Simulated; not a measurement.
# 64-atom supercell of zincblende BN with displaced atoms, part 2 of 2

unnamed code, PAW.

### Step 3. HSE06 on the same atoms

in.yaml reads:

```yaml
crystal:
  lattice:
    - [7.211591, 0.000000, 0.000000]
    - [0.000000, 7.211591, 0.000000]
    - [0.000000, 0.000000, 7.211591]
  atoms:
    - { symbol: B, position: [0.997078, 0.018003, 0.010254] }
    - { symbol: B, position: [0.987550, 0.027390, 0.490429] }
    - { symbol: B, position: [0.019962, 0.530397, 0.990286] }
    - { symbol: B, position: [0.018387, 0.497355, 0.535353] }
    - { symbol: B, position: [0.510239, 0.996238, 0.001463] }
    - { symbol: B, position: [0.518335, 0.000995, 0.473489] }
    - { symbol: B, position: [0.519305, 0.463386, 0.011158] }
    - { symbol: B, position: [0.549849, 0.539318, 0.530769] }
    - { symbol: B, position: [0.242490, 0.246410, 0.035455] }
    - { symbol: B, position: [0.226815, 0.262149, 0.521482] }
    - { symbol: B, position: [0.234338, 0.745180, 0.025545] }
    - { symbol: B, position: [0.234245, 0.721708, 0.487657] }
    - { symbol: B, position: [0.763745, 0.257760, 0.978659] }
    - { symbol: B, position: [0.739679, 0.246405, 0.494981] }
    - { symbol: B, position: [0.764999, 0.732142, 0.971184] }
    - { symbol: B, position: [0.764443, 0.721203, 0.507198] }
    - { symbol: B, position: [0.238564, 0.015082, 0.285949] }
    - { symbol: B, position: [0.256440, 0.014530, 0.776604] }
    - { symbol: B, position: [0.258167, 0.481167, 0.284813] }
    - { symbol: B, position: [0.260656, 0.515298, 0.755221] }
    - { symbol: B, position: [0.776990, 0.041632, 0.230313] }
    - { symbol: B, position: [0.765230, 0.027198, 0.713725] }
    - { symbol: B, position: [0.750002, 0.515898, 0.263511] }
    - { symbol: B, position: [0.769052, 0.509668, 0.726165] }
    - { symbol: B, position: [0.010316, 0.263330, 0.265003] }
    - { symbol: B, position: [0.007612, 0.246769, 0.771928] }
    - { symbol: B, position: [0.012699, 0.791965, 0.271466] }
    - { symbol: B, position: [0.009894, 0.744841, 0.745769] }
    - { symbol: B, position: [0.500173, 0.227697, 0.271167] }
    - { symbol: B, position: [0.508231, 0.257535, 0.789170] }
    - { symbol: B, position: [0.527538, 0.760525, 0.265198] }
    - { symbol: B, position: [0.520868, 0.777412, 0.747355] }
    - { symbol: N, position: [0.115489, 0.118979, 0.134548] }
    - { symbol: N, position: [0.156101, 0.147831, 0.652120] }
    - { symbol: N, position: [0.168297, 0.645906, 0.081337] }
    - { symbol: N, position: [0.138822, 0.597905, 0.642154] }
    - { symbol: N, position: [0.622836, 0.080310, 0.117387] }
    - { symbol: N, position: [0.641522, 0.129962, 0.635842] }
    - { symbol: N, position: [0.656220, 0.618096, 0.130018] }
    - { symbol: N, position: [0.650898, 0.622071, 0.614386] }
    - { symbol: N, position: [0.416679, 0.398024, 0.159094] }
    - { symbol: N, position: [0.390380, 0.370245, 0.644059] }
    - { symbol: N, position: [0.382102, 0.844022, 0.121006] }
    - { symbol: N, position: [0.333303, 0.858938, 0.599415] }
    - { symbol: N, position: [0.866310, 0.349246, 0.125907] }
    - { symbol: N, position: [0.874330, 0.385402, 0.636868] }
    - { symbol: N, position: [0.865924, 0.861614, 0.117606] }
    - { symbol: N, position: [0.881596, 0.876506, 0.614616] }
    - { symbol: N, position: [0.366549, 0.117144, 0.343752] }
    - { symbol: N, position: [0.356262, 0.089091, 0.852643] }
    - { symbol: N, position: [0.379246, 0.642622, 0.359690] }
    - { symbol: N, position: [0.400747, 0.638863, 0.915659] }
    - { symbol: N, position: [0.873963, 0.156619, 0.439987] }
    - { symbol: N, position: [0.877211, 0.134644, 0.834743] }
    - { symbol: N, position: [0.893912, 0.629170, 0.372339] }
    - { symbol: N, position: [0.858840, 0.625487, 0.885283] }
    - { symbol: N, position: [0.119880, 0.381165, 0.347193] }
    - { symbol: N, position: [0.144251, 0.383319, 0.871966] }
    - { symbol: N, position: [0.114499, 0.889794, 0.406565] }
    - { symbol: N, position: [0.133440, 0.865313, 0.898248] }
    - { symbol: N, position: [0.632921, 0.376368, 0.343339] }
    - { symbol: N, position: [0.640759, 0.408120, 0.850606] }
    - { symbol: N, position: [0.638577, 0.878896, 0.327781] }
    - { symbol: N, position: [0.614825, 0.858383, 0.902159] }
  symmetry: { detect: false }
kpoints:
  mp_grid: { grid: [1, 1, 1], shift: [0.25, 0.25, 0.25] }
hamiltonian:
  xc: hse06
scf:
  occupations: { method: fermi_dirac, width: 0.01 }
output:
  forces: true
  eigenvalues: true
  populations: true
  eigenstates: { kpoints: [[0.25, 0.25, 0.25]], e_range: [-6.0, 6.0], localisation: true }
```

On the command line:

```
$ dft run in.yaml --threads 2 --pin off --max-ram 30400MiB --runs-dir r --events-out ev --progress --plain --backend cuda --devices 0, --max-vram 18GiB
```

The log of the run:

```text
Pseudopotentials: kind: paw
Functional definition: HSE06
  parameter a = 0.25
  parameter omega = 0.11/bohr
  exchange = pbe_x - a*pbe_x_sr(omega) + a*exact_x_sr(omega)
  correlation = pbe_c
Crystal: 64 atoms, lattice volume = 375.054 Å³
Basis set: ecut = 420 eV, 7249 PW (Γ), exchange–correlation on 100×100×100 points (8 copies of the dense FFT grid, shifted against one another)
Bands: 192, of which v1, the nominal top of the filled ones, is band 128 counted from 1 (127 counted from 0)
Symmetry: 1 space group operations
k-points: 1
Non-local potential: B, projectors of the file, l = 0: 2, l = 1: 2, l = 2: 1
Non-local potential: N, projectors of the file, l = 0: 2, l = 1: 2, l = 2: 1
PAW form: soft (Blöchl's): semilocal exchange-correlation on the pseudo side does not see the compensation charge
PAW frozen core: B, regenerated for the run's functional, and the local potential with it (the file was generated under x = pbe(κ = 0.804, μ = 0.2195149727645171), c = pbe(β = 0.06672455060314922))
PAW frozen core: N, regenerated for the run's functional, and the local potential with it (the file was generated under x = pbe(κ = 0.804, μ = 0.2195149727645171), c = pbe(β = 0.06672455060314922))
PAW one-centre angular grid: B, 110 points (default); XC on 64 Gauss nodes
PAW one-centre angular grid: N, 110 points (default); XC on 64 Gauss nodes
Initial density: superposition of atomic densities (neutral atoms: chi_scale 0, normalization atom), corrected by the library's trained network
Initial wavefunctions: pseudopotential atomic-orbital guess
Functional: x = pbe(κ = 0.804, μ = 0.2195149727645171), c = pbe(β = 0.06672455060314922), warm-up for x = pbe(κ = 0.804, μ = 0.2195149727645171) + 0.25 (exact − pbe) at short range (hse, ω = 0.20786987370883472 Å⁻¹), c = pbe(β = 0.06672455060314922); HSE06 as pw.x's `hse` composes it (authors' and Libxc's form: `xc: wpbeh`)
SCF iter   1: F=—  HF=-17267.433009 eV  |F-HF|=—  |Δ(HF+E_count)|=         —  Δρ=1.39e-2  dr2=1.19e0  ethr=1.77e-3  ⟨swp⟩=12.0  Hψ=965  notcnv=0
preconditioner: auto → none  [insulator: Δε(μ)=1.742 eV  Ē_g=16.214 eV  σ=0.010 eV  W_gap=1.00  n_scr=92 (ndim 8)  ℏωp=30.7 eV  f_vac=0.000  D(μ)=0.00/eV (n_scr^D=0)]
SCF iter   2: F=—  HF=-17267.198448 eV  |F-HF|=—  |Δ(HF+E_count)|=   2.35e-1  Δρ=5.86e-3  dr2=1.59e-1  ethr=4.66e-4  ⟨swp⟩=6.0  Hψ=480  notcnv=0
iter 3 solved again at ethr=4.08e-6 eV; its pass at ethr=6.21e-5 eV (dr2=1.05e-2 eV) is discarded
SCF iter   3: F=—  HF=-17267.176566 eV  |F-HF|=—  |Δ(HF+E_count)|=   2.19e-2  Δρ=1.73e-3  dr2=1.04e-2  ethr=4.08e-6  ⟨swp⟩=3.0  Hψ=865  notcnv=0
SCF iter   4: F=—  HF=-17267.175415 eV  |F-HF|=—  |Δ(HF+E_count)|=   1.15e-3  Δρ=4.49e-4  dr2=5.49e-4  ethr=4.08e-6  ⟨swp⟩=7.0  Hψ=513  notcnv=0
SCF iter   5: F=-17267.175360 eV  HF=-17267.175371 eV  |F-HF|=1.15e-5  |Δ(HF+E_count)|=   4.36e-5  Δρ=1.01e-4  dr2=2.56e-5  ethr=2.14e-7  ⟨swp⟩=3.0  Hψ=386  notcnv=0
SCF 1 stopped early in 5 iterations: F = -17267.175360 eV  dr2 = 2.56e-5
Initial density: handed on by an earlier stage of this run
Initial wavefunctions: those handed on with the density
Functional: x = pbe(κ = 0.804, μ = 0.2195149727645171) + 0.25 (exact − pbe) at short range (hse, ω = 0.20786987370883472 Å⁻¹), c = pbe(β = 0.06672455060314922); HSE06 as pw.x's `hse` composes it (authors' and Libxc's form: `xc: wpbeh`)
Exchange kernel: α = 0.2500, screened, ω = 0.2079 Å⁻¹, Wigner–Seitz truncation, v(0) = 710.6192 eV·Å³, q-mesh 1×1×1, nearest image of the exchange supercell L = 7.21 Å, pair-density grid 36×36×36, without the augmentation charges, whose exchange is taken in its separable form (sized by the pseudopotential files, 50×50×50 at the most)
Frozen-core exchange: fock
SCF iter   1: F=—  HF=-17269.654970 eV  |F-HF|=—  |Δ(HF+E_count)|=         —  Δρ=1.04e-2  dr2=4.36e-1  ethr=1.00e-7  ⟨swp⟩=11.0  Hψ=1258  notcnv=0
preconditioner: auto → none  [insulator: Δε(μ)=2.577 eV  Ē_g=18.638 eV  σ=0.010 eV  W_gap=1.00  n_scr=92 (ndim 8)  ℏωp=30.7 eV  f_vac=0.000  D(μ)=0.00/eV (n_scr^D=0)]
SCF iter   2: F=—  HF=-17269.565000 eV  |F-HF|=—  |Δ(HF+E_count)|=   9.00e-2  Δρ=6.75e-3  dr2=2.60e-1  ethr=1.00e-7  ⟨swp⟩=6.0  Hψ=942  notcnv=0
SCF iter   3: F=—  HF=-17269.513261 eV  |F-HF|=—  |Δ(HF+E_count)|=   5.17e-2  Δρ=2.50e-3  dr2=2.25e-2  ethr=1.00e-7  ⟨swp⟩=6.0  Hψ=870  notcnv=0
SCF iter   4: F=—  HF=-17269.609671 eV  |F-HF|=—  |Δ(HF+E_count)|=   9.64e-2  Δρ=2.21e-3  dr2=1.47e-2  ethr=1.00e-7  ⟨swp⟩=6.0  Hψ=830  notcnv=0
SCF iter   5: F=—  HF=-17269.605796 eV  |F-HF|=—  |Δ(HF+E_count)|=   3.87e-3  Δρ=1.11e-3  dr2=3.64e-3  ethr=1.00e-7  ⟨swp⟩=4.0  Hψ=631  notcnv=0
SCF iter   6: F=—  HF=-17269.604690 eV  |F-HF|=—  |Δ(HF+E_count)|=   1.11e-3  Δρ=3.90e-4  dr2=6.49e-4  ethr=1.00e-7  ⟨swp⟩=3.0  Hψ=448  notcnv=0
SCF iter   7: F=—  HF=-17269.605962 eV  |F-HF|=—  |Δ(HF+E_count)|=   1.27e-3  Δρ=3.22e-4  dr2=4.16e-4  ethr=1.00e-7  ⟨swp⟩=6.0  Hψ=579  notcnv=0
SCF iter   8: F=-17269.605841 eV  HF=-17269.605850 eV  |F-HF|=8.80e-6  |Δ(HF+E_count)|=   1.11e-4  Δρ=5.36e-5  dr2=3.02e-5  ethr=1.00e-7  ⟨swp⟩=3.0  Hψ=374  notcnv=0
SCF 2 stopped early in 8 iterations: F = -17269.605841 eV  dr2 = 3.02e-5
  Residual-converged pass: ⟨swp⟩=4.0  Hψ=532  notcnv=0  max |occ|·‖R‖ = 4.6e-6 eV (tolerance 6.7e-6 eV)  dr2=3.02e-5  dr2_onsite=4.71e-7  max |Δocc| = 0.0e0
hybrid outer 1: dexx = +1.013e-1 eV, tail = 7.99e-5 eV
SCF iter   1: F=—  HF=-17269.604943 eV  |F-HF|=—  |Δ(HF+E_count)|=         —  Δρ=5.10e-5  dr2=7.50e-6  ethr=1.56e-7  ⟨swp⟩=7.0  Hψ=506  notcnv=0
preconditioner: auto → none  [insulator: Δε(μ)=2.412 eV  Ē_g=18.604 eV  σ=0.010 eV  W_gap=1.00  n_scr=92 (ndim 8)  ℏωp=30.7 eV  f_vac=0.000  D(μ)=0.00/eV (n_scr^D=0)]
SCF iter   2: F=—  HF=-17269.604942 eV  |F-HF|=—  |Δ(HF+E_count)|=   1.41e-6  Δρ=1.71e-5  dr2=5.57e-7  ethr=2.59e-9  ⟨swp⟩=3.0  Hψ=359  notcnv=0
SCF iter   3: F=—  HF=-17269.604943 eV  |F-HF|=—  |Δ(HF+E_count)|=   1.35e-6  Δρ=1.25e-5  dr2=6.45e-7  ethr=1.52e-10  ⟨swp⟩=7.0  Hψ=546  notcnv=0
SCF iter   4: F=—  HF=-17269.604943 eV  |F-HF|=—  |Δ(HF+E_count)|=   1.26e-7  Δρ=3.27e-6  dr2=1.02e-7  ethr=1.52e-10  ⟨swp⟩=4.0  Hψ=382  notcnv=0
SCF iter   5: F=-17269.604943 eV  HF=-17269.604943 eV  |F-HF|=2.08e-9  |Δ(HF+E_count)|=   2.31e-8  Δρ=1.35e-6  dr2=7.83e-9  ethr=3.50e-11  ⟨swp⟩=3.0  Hψ=398  notcnv=0
SCF 3 converged in 5 iterations: F = -17269.604943 eV  dr2 = 7.83e-9
  Residual-converged pass: ⟨swp⟩=2.0  Hψ=320  notcnv=0  max |occ|·‖R‖ = 3.3e-6 eV (tolerance 6.7e-6 eV)  dr2=7.95e-9  dr2_onsite=2.20e-10  max |Δocc| = 0.0e0
[... from here the SCF cycle lines were not kept, up to the last twenty ...]
hybrid outer 2: dexx = +1.492e-6 eV, tail = 2.31e-8 eV, Δε = 9.90e-4 eV (about 1.84e-5 eV left of the loop's levels), ΔF = 3.73e-3 eV/Å (tail 3.32e-4)
NSCF: frozen V_eff on 1 k-points
hybrid SCF converged: 2 outer / 13 inner (+5 warm-up), last move |dexx| = 1.49e-6 eV, tail = 2.31e-8 eV
Stability not checked: this state was not tested for a lower state beside it, because the functional holds exact exchange (a hybrid, or Hartree-Fock), whose exchange loop this test does not read (fock_operator; see scf.lower_state_search)
Free energy (F): -17269.604943 eV
Harris-Foulkes:  -17269.604943 eV  (|F-HF|=2.08e-9)
Internal energy: -17269.604943 eV  (E = F + TS)
E sigma→0 (E₀):  -17269.604943 eV
Fermi energy:    13.832884 eV
--- Per-component energies (eV) ---
  E_band       = 445.601952
  E_kinetic    = 6041.824466
  E_local      = -6163.624312  (includes V_loc(G=0)·N_el)
  E_nonlocal   = 1852.376990
  E_hartree    = 1796.010209
  E_xc         = -2432.112185
  E_vxc        = -2994.688435  (∫ρ·V_xc dr)
  E_exx        = -627.649303  (= α·E_x^exact, valence–valence)
  E_paw        = -6570.467685  (= ΣΔE_a)
  E_vpaw       = -627.012340  (= ΣTr[D̂ρ^β])
  E_aug_tail   = 0.003247  (compensation charges beyond the density's cutoff)
  E_ewald      = -11164.855868
  E_core_change = -1.110502  (= ΣΔE_core)
  E_smearing   = -0.000000  (= −TS)
  E_closure    = 0.000000  (closes the sum)
  Σ components = -17269.604943   (vs F -17269.604943, Δ=0.00e0)
--- Forces (eV/Å), atoms counted from 1 ---
  atom   1  B     -0.57781203    -6.75638446    -3.56778112
  atom   2  B      4.62874881    -7.79452777     7.67938868
  atom   3  B      0.67967079    -3.00557294     0.70258680
  atom   4  B     -5.27141431    -1.86073117    -5.92227989
  atom   5  B     -6.71846970    -7.45250165    -1.99664091
  atom   6  B     -3.25304728    -2.15029594     0.95451955
  atom   7  B      1.03077803    11.32969830    -1.44219482
  atom   8  B    -23.21492913   -18.62783895   -16.74432115
  atom   9  B      1.30837665     2.42770897    -4.26140698
  atom  10  B      6.89480713     1.46856796    -1.15936977
  atom  11  B     39.54228058    51.61202470   -30.11607521
  atom  12  B      3.47950331     4.19625465     2.35734274
  atom  13  B     -0.62084645     0.04319093    -0.22748507
  atom  14  B     -7.38888659     9.86280635     4.77318196
  atom  15  B    -11.87212375    10.94763921    14.00571535
  atom  16  B      5.42769335     8.71991140    -5.92960401
  atom  17  B     -4.13090553    -8.89535374    -7.42822853
  atom  18  B    -26.12759944   -22.04472076   -21.30475482
  atom  19  B      9.14687976     6.91219356    -7.67727807
  atom  20  B      7.40275691    -4.86941825     6.00453587
  atom  21  B     -2.89772130    -8.26676208     0.58871420
  atom  22  B      3.90743857    -8.24311172     5.22117497
  atom  23  B      3.19286116    -2.71216048    -3.75526972
  atom  24  B     -1.89063737     0.38498546     7.30551261
  atom  25  B     -7.17672239    -3.89205028    -5.73277776
  atom  26  B      5.26527777     6.03354601    -4.99598115
  atom  27  B     -4.77026050    -4.88713248    -4.52819805
  atom  28  B     -0.04646731     3.09290549     2.89098362
  atom  29  B      2.31544308     5.63442087    -6.07776741
  atom  30  B     -2.20941655    -0.96644398    -7.33930523
  atom  31  B     -8.68161149    -7.19410455   -10.43475761
  atom  32  B     -5.72111211    -3.47548071     2.39758562
  atom  33  N      1.18562970     2.52901633     2.85365957
  atom  34  N     -8.11267245    -2.38814140    -2.77216373
  atom  35  N    -43.65869705   -57.03618000    37.04299905
  atom  36  N     -3.16438802     7.52333703    -4.36958672
  atom  37  N      2.94925019    13.49871068     1.88415018
  atom  38  N     -9.59759275     2.75472537    -5.85264972
  atom  39  N     -2.59273418     0.73867936    -0.93645972
  atom  40  N     11.35204192    14.05017759    14.41897198
  atom  41  N     -7.96346120    -9.57064393    -1.76304979
  atom  42  N     -0.12586778     3.31790094    -2.34466061
  atom  43  N      0.56295822     7.63197620     3.75876551
  atom  44  N      9.58549566     2.72264505     4.66620837
  atom  45  N      3.73522310     2.46066447     0.51788226
  atom  46  N      5.12676274    -1.85140865    -3.39729798
  atom  47  N      6.93332331     6.93950544     1.76247086
  atom  48  N     -0.85358617    -0.81443018     1.78539868
  atom  49  N      6.53950949     4.75550280    10.55026532
  atom  50  N     33.04404057    23.69544143    26.81522892
  atom  51  N     -1.67271203    -3.84248070     6.37755131
  atom  52  N     -0.72827616    -4.86510893    -9.55226265
  atom  53  N      7.62229892    -4.08119395   -16.00807765
  atom  54  N     -1.29809413    -3.13490207    10.54981524
  atom  55  N      0.52375603    -0.69010872     2.93850870
  atom  56  N     14.45789983    -8.64267383   -12.58061780
  atom  57  N      1.51416418     0.94286446    11.37034321
  atom  58  N     -3.55936212    -1.18961248     5.33701802
  atom  59  N      0.69969922     1.46297711    -5.06365010
  atom  60  N     -3.49976782     5.09054110    -5.95146285
  atom  61  N      1.16470105    -2.99730256    11.20644098
  atom  62  N     -2.15917620    -8.71982240     6.44220198
  atom  63  N      5.49464421     7.67934445    14.01613946
  atom  64  N      4.84245591     2.45890152    -7.94152914
  max |Σ_I F_I| component: 3.16e-4 eV/Å
--- Band table (eV) ---
  k-point 0: bands = ["-12.7777", "-12.0147", "-11.3181", "-11.0411", "-10.6045", "-10.1821", "-9.9501", "-9.5949", "-9.4109", "-9.2834", "-8.9441", "-8.7389", "-8.4775", "-8.4018", "-8.2697", "-7.9794", "-7.6519", "-7.3714", "-7.2444", "-7.1009", "-6.8639", "-6.7820", "-6.4659", "-6.2758", "-6.0606", "-5.8226", "-5.5694", "-5.2994", "-5.1514", "-4.8352", "-4.2395", "-3.3150", "-1.9457", "-1.6282", "-1.3180", "-0.9614", "-0.7193", "-0.6411", "-0.5802", "-0.3112", "-0.1042", "0.1044", "0.2459", "0.4543", "0.5491", "0.7593", "0.8533", "1.0304", "1.1326", "1.2363", "1.3830", "1.4470", "1.6310", "1.7153", "1.9593", "2.1242", "2.2204", "2.3962", "2.4796", "2.6104", "2.6711", "2.8400", "2.9578", "3.0606", "3.1550", "3.2569", "3.3548", "3.5070", "3.6003", "3.7221", "3.7958", "3.9365", "4.0843", "4.1673", "4.2545", "4.4080", "4.5709", "4.6953", "4.7775", "4.8402", "5.0117", "5.0419", "5.1651", "5.2526", "5.3602", "5.5174", "5.6529", "5.7619", "5.9099", "6.0561", "6.1699", "6.3052", "6.3626", "6.5137", "6.5852", "6.6829", "6.8174", "7.0204", "7.0910", "7.1818", "7.3144", "7.4273", "7.4784", "7.6732", "7.7164", "7.8293", "7.9951", "8.0374", "8.1574", "8.4171", "8.6227", "8.7197", "8.8418", "8.9338", "9.1239", "9.2663", "9.5356", "9.6420", "9.7247", "9.9660", "10.1709", "10.4457", "10.8839", "11.1316", "11.3116", "11.6099", "11.9981", "12.6268", "15.0390", "15.4893", "16.0874", "16.2199", "16.6158", "16.8728", "16.9410", "17.1955", "17.3713", "17.5487", "17.6465", "17.8809", "17.9820", "18.1387", "18.4470", "18.5512", "18.8369", "18.9490", "19.0018", "19.1504", "19.2895", "19.4192", "19.4583", "19.6265", "19.6772", "19.8958", "19.9391", "20.0097", "20.1446", "20.2554", "20.3760", "20.4474", "20.5622", "20.6982", "20.7923", "20.9666", "21.0289", "21.1342", "21.2727", "21.3389", "21.5408", "21.6516", "21.7517", "21.8424", "21.9506", "22.0299", "22.0600", "22.2688", "22.4150", "22.4729", "22.5361", "22.7008", "22.8039", "22.9588", "23.0183", "23.1008", "23.2143", "23.2945", "23.4799", "23.5333", "23.6206", "23.6716", "23.8764", "23.9767"]
--- Löwdin populations: 64 sites ---
  site symbol       q [e]
     0      B      2.6534
     1      B      2.6361
     2      B      2.5810
     3      B      2.6235
     4      B      2.6907
     5      B      2.6310
     6      B      2.6834
     7      B      2.5566
     8      B      2.6059
     9      B      2.6192
    10      B      2.7709
    11      B      2.6462
    12      B      2.6592
    13      B      2.6730
    14      B      2.6672
    15      B      2.6203
    16      B      2.6872
    17      B      2.6838
    18      B      2.5872
    19      B      2.7287
    20      B      2.5884
    21      B      2.6418
    22      B      2.6832
    23      B      2.6428
    24      B      2.6463
    25      B      2.6534
    26      B      2.6105
    27      B      2.6206
    28      B      2.6451
    29      B      2.6162
    30      B      2.7033
    31      B      2.6492
    32      N      5.2892
    33      N      5.3160
    34      N      5.3251
    35      N      5.2755
    36      N      5.2874
    37      N      5.2991
    38      N      5.3251
    39      N      5.3273
    40      N      5.2382
    41      N      5.3348
    42      N      5.3328
    43      N      5.3636
    44      N      5.3971
    45      N      5.3475
    46      N      5.2828
    47      N      5.3186
    48      N      5.3098
    49      N      5.3096
    50      N      5.2960
    51      N      5.3480
    52      N      5.2871
    53      N      5.2898
    54      N      5.3245
    55      N      5.2927
    56      N      5.3062
    57      N      5.3018
    58      N      5.2811
    59      N      5.3116
    60      N      5.3242
    61      N      5.2722
    62      N      5.3181
    63      N      5.3031
  spilling = 0.005307 (of n_electrons = 256.000000)
```

It took 54 s on 1 × NVIDIA H100 80GB HBM3 with 2 threads of AMD EPYC 7R13, shared host; peak host memory 1.5 GiB.

Top filled level 12.627 eV, lowest empty level 15.039 eV: 2.41 eV apart at the single k point (¼, ¼, ¼).

Frontier states and how far they spread:

| level (eV) | spin | filling | atoms sharing it | main element | its share | largest atom |
| --- | --- | --- | --- | --- | --- | --- |
| 0.00 | both | 2.00 | 9.2 | N | 0.74 | N52 (0.24) |
| 2.41 | both | 0.00 | 22.4 | B | 0.62 | B21 (0.16) |
| 2.86 | both | 0.00 | 46.3 | B | 0.61 | – |

Root-mean-square force by element: B 18.34, N 19.89 eV/Å; the largest is 80.82 eV/Å.

Against PBEsol, the force components have a slope of 1.024 and differ by 0.355 eV/Å rms.

### Step 4. Results

What follows sums up all 2 parts.

```
 level        time  top filled to lowest empty (eV)  pressure (GPa)  force change (eV/Å rms)
PBEsol  21 s (GPU)                             1.32           52.12                        0
 HSE06  54 s (GPU)                             2.41               -                    0.355
```

**Reading.** At the same k points, PBEsol gives a spacing 1.09 eV smaller than the 2.41 eV of HSE06. Exact exchange costs time: HSE06 ran about 2.5 times as long as PBEsol on the same kind of device. HSE06 forces are 2 % stiffer than those of PBEsol by the slope, and differ by 0.36 eV/Å rms. With one k point the spacing samples only the states that fold onto it, so it can exceed the gap over the zone.
